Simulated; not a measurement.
# RPA@PBE/def2-SVP run of C3H7Br (1-bromopropane)

Aim: the vertical singlet–triplet gap of C3H7Br (1-bromopropane) at RPA@PBE/def2-SVP, from 2 runs. 

Program for the calculation: unnamed code.

### 1 The structure to begin with

C3H7Br: 11 atoms, total charge 0, spin state singlet. SMILES: `CCCBr`. Geometry: relaxed at PBE0-D4/def2-TZVP.

Bond lengths: C1–C2 1.517 Å, C2–C3 1.510 Å, C3–Br4 1.953 Å, C1–H5 1.092 Å, C1–H6 1.092 Å, C1–H7 1.093 Å, C2–H8 1.094 Å, C2–H9 1.098 Å, C3–H10 1.089 Å, C3–H11 1.088 Å. Some angles: C1–C2–C3 114.2°, C2–C3–Br4 112.5°, C1–C2–H8 110.4°, C1–C2–H9 109.7°, C3–C2–H8 109.3°, C3–C2–H9 106.4°, C2–C1–H5 111.0°, C2–C1–H6 110.9°, C2–C1–H7 111.1°, C2–C3–H10 112.1°.

### 2 A single-point energy at RPA@PBE/def2-SVP

molecule.yaml

```yaml
crystal:
  periodic: [false, false, false]
  atoms:
    - symbol: C
      position_ang: [-0.555400, 1.176300, 0.174600]
    - symbol: C
      position_ang: [-0.232700, -0.258200, 0.548300]
    - symbol: C
      position_ang: [0.751200, -0.933400, -0.376500]
    - symbol: Br
      position_ang: [0.042600, -1.165200, -2.181600]
    - symbol: H
      position_ang: [-1.020500, 1.228900, -0.811600]
    - symbol: H
      position_ang: [-1.242800, 1.621500, 0.896400]
    - symbol: H
      position_ang: [0.349400, 1.789900, 0.151000]
    - symbol: H
      position_ang: [-1.148000, -0.854800, 0.598800]
    - symbol: H
      position_ang: [0.212600, -0.288200, 1.551000]
    - symbol: H
      position_ang: [1.664500, -0.352300, -0.499500]
    - symbol: H
      position_ang: [1.004600, -1.937400, -0.042700]
basis:
  gaussian:
    orbitals: def2-SVP
correlation:
  method: rpa
  frozen_orbitals: {Br: 9, C: 1, H: 0}
accuracy: high
hamiltonian:
  xc: pbe
```

Launch:

```
dft run molecule.yaml --threads 1 --pin off --max-ram 3480MiB --events-out events.jsonl --progress --plain --runs-dir runs
```

The program printed:

```text
Warning: RAYON_NUM_THREADS=1 ignored (pool sized by the plan → 1); use --threads N
Functional definition: PBE
  name "PBE"
  parameter kappa = 0.804
  parameter beta = 0.06672455060314922
  exchange = pbe_x(kappa = kappa, mu = beta*pi^2/3)
  correlation = pbe_c(beta = beta)
2527 factors; integrals over basis functions are off by at most 4.7e-9 eV
mean field evaluation 1: about -73234.8694 eV, gradient 6.5e1 eV
mean field evaluation 2: about -73234.8685 eV, gradient 6.5e1 eV
mean field evaluation 4: about -73245.5604 eV, gradient 9.8e0 eV
mean field evaluation 8: about -73245.8047 eV, gradient 2.8e-1 eV
mean field evaluation 16: about -73245.8045 eV, gradient 6.4e-5 eV
mean field -73245.80450615 eV, -2691.7336678116 hartree, gradient 6.5e-8 eV, S^2 0.000000; 0 other end points of the search recorded, 0 dependent functions left out
12 core orbitals not correlated: weight in the atoms' cores, before any rotation towards them, 1.000 or more for the frozen orbitals, at most 0.000 for the correlated occupied ones
reference -73189.64458913 eV, -2689.6698289275 hartree; 18, 18 occupied and 79, 79 virtual orbitals, 2527 factors
Total energy: -73218.64319516 eV, -2690.7355080431 hartree
```

It took 16 s on 1 thread of AMD EPYC 9R14 (Zen 4), shared host; peak memory 0.52 GiB.

### 3 The triplet at the same level

input.yaml

```yaml
crystal:
  periodic: [false, false, false]
  atoms:
    - {symbol: C, position_ang: [-0.555400, 1.176300, 0.174600]}
    - {symbol: C, position_ang: [-0.232700, -0.258200, 0.548300]}
    - {symbol: C, position_ang: [0.751200, -0.933400, -0.376500]}
    - {symbol: Br, position_ang: [0.042600, -1.165200, -2.181600]}
    - {symbol: H, position_ang: [-1.020500, 1.228900, -0.811600]}
    - {symbol: H, position_ang: [-1.242800, 1.621500, 0.896400]}
    - {symbol: H, position_ang: [0.349400, 1.789900, 0.151000]}
    - {symbol: H, position_ang: [-1.148000, -0.854800, 0.598800]}
    - {symbol: H, position_ang: [0.212600, -0.288200, 1.551000]}
    - {symbol: H, position_ang: [1.664500, -0.352300, -0.499500]}
    - {symbol: H, position_ang: [1.004600, -1.937400, -0.042700]}
basis:
  gaussian:
    orbitals: def2-SVP
magnetization:
  spin_polarized: true
  initial_magnetization: 2
hamiltonian:
  xc: pbe
correlation:
  method: rpa
  frozen_orbitals: {Br: 9, C: 1, H: 0}
accuracy: high
```

Launch:

```
dft run input.yaml --threads 1 --pin off --max-ram 3480MiB --events-out events.jsonl --progress --plain --runs-dir runs
```

The program printed:

```text
Warning: RAYON_NUM_THREADS=1 ignored (pool sized by the plan → 1); use --threads N
Functional definition: PBE
  name "PBE"
  parameter kappa = 0.804
  parameter beta = 0.06672455060314922
  exchange = pbe_x(kappa = kappa, mu = beta*pi^2/3)
  correlation = pbe_c(beta = beta)
2527 factors; integrals over basis functions are off by at most 4.7e-9 eV
mean field evaluation 1: about -73225.9038 eV, gradient 5.2e1 eV
mean field evaluation 2: about -73225.9031 eV, gradient 5.2e1 eV
mean field evaluation 4: about -73239.2159 eV, gradient 1.2e1 eV
mean field evaluation 8: about -73240.0415 eV, gradient 4.5e-1 eV
mean field evaluation 16: about -73240.0424 eV, gradient 9.5e-3 eV
mean field evaluation 32: about -73240.0424 eV, gradient 2.3e-8 eV
mean field evaluation 64: about -73239.9911 eV, gradient 3.7e-1 eV
mean field evaluation 96: about -73214.1683 eV, gradient 4.3e1 eV
mean field -73240.04236358 eV, -2691.5219129777 hartree, gradient 2.3e-8 eV, S^2 2.002174; 7 other end points of the search recorded, 0 dependent functions left out
12 core orbitals not correlated: weight in the atoms' cores, before any rotation towards them, 1.000 or more for the frozen orbitals, at most 0.000 for the correlated occupied ones
reference -73183.47341498 eV, -2689.4430424605 hartree; 19, 17 occupied and 78, 80 virtual orbitals, 2527 factors
Total energy: -73212.56467037 eV, -2690.5121263775 hartree
```

Wall time 47 s (1 thread of AMD EPYC 9R14 (Zen 4), shared host); peak memory 0.71 GiB.

### 4 Outcome

At RPA@PBE/def2-SVP, 12 core orbitals frozen:

| quantity | value |
| --- | --- |
| singlet: total energy | -2690.73551 Eh |
| singlet: RPA correlation energy (valence) | -1065.7 mEh |
| triplet: total energy | -2690.51213 Eh |
| triplet: RPA correlation energy (valence) | -1069.1 mEh |
| triplet: ⟨S²⟩ | 2.002 |
| vertical energy of the triplet above the singlet | 6.079 eV |

In words: At this shape the triplet lies 6.08 eV (586 kJ/mol) above the singlet.
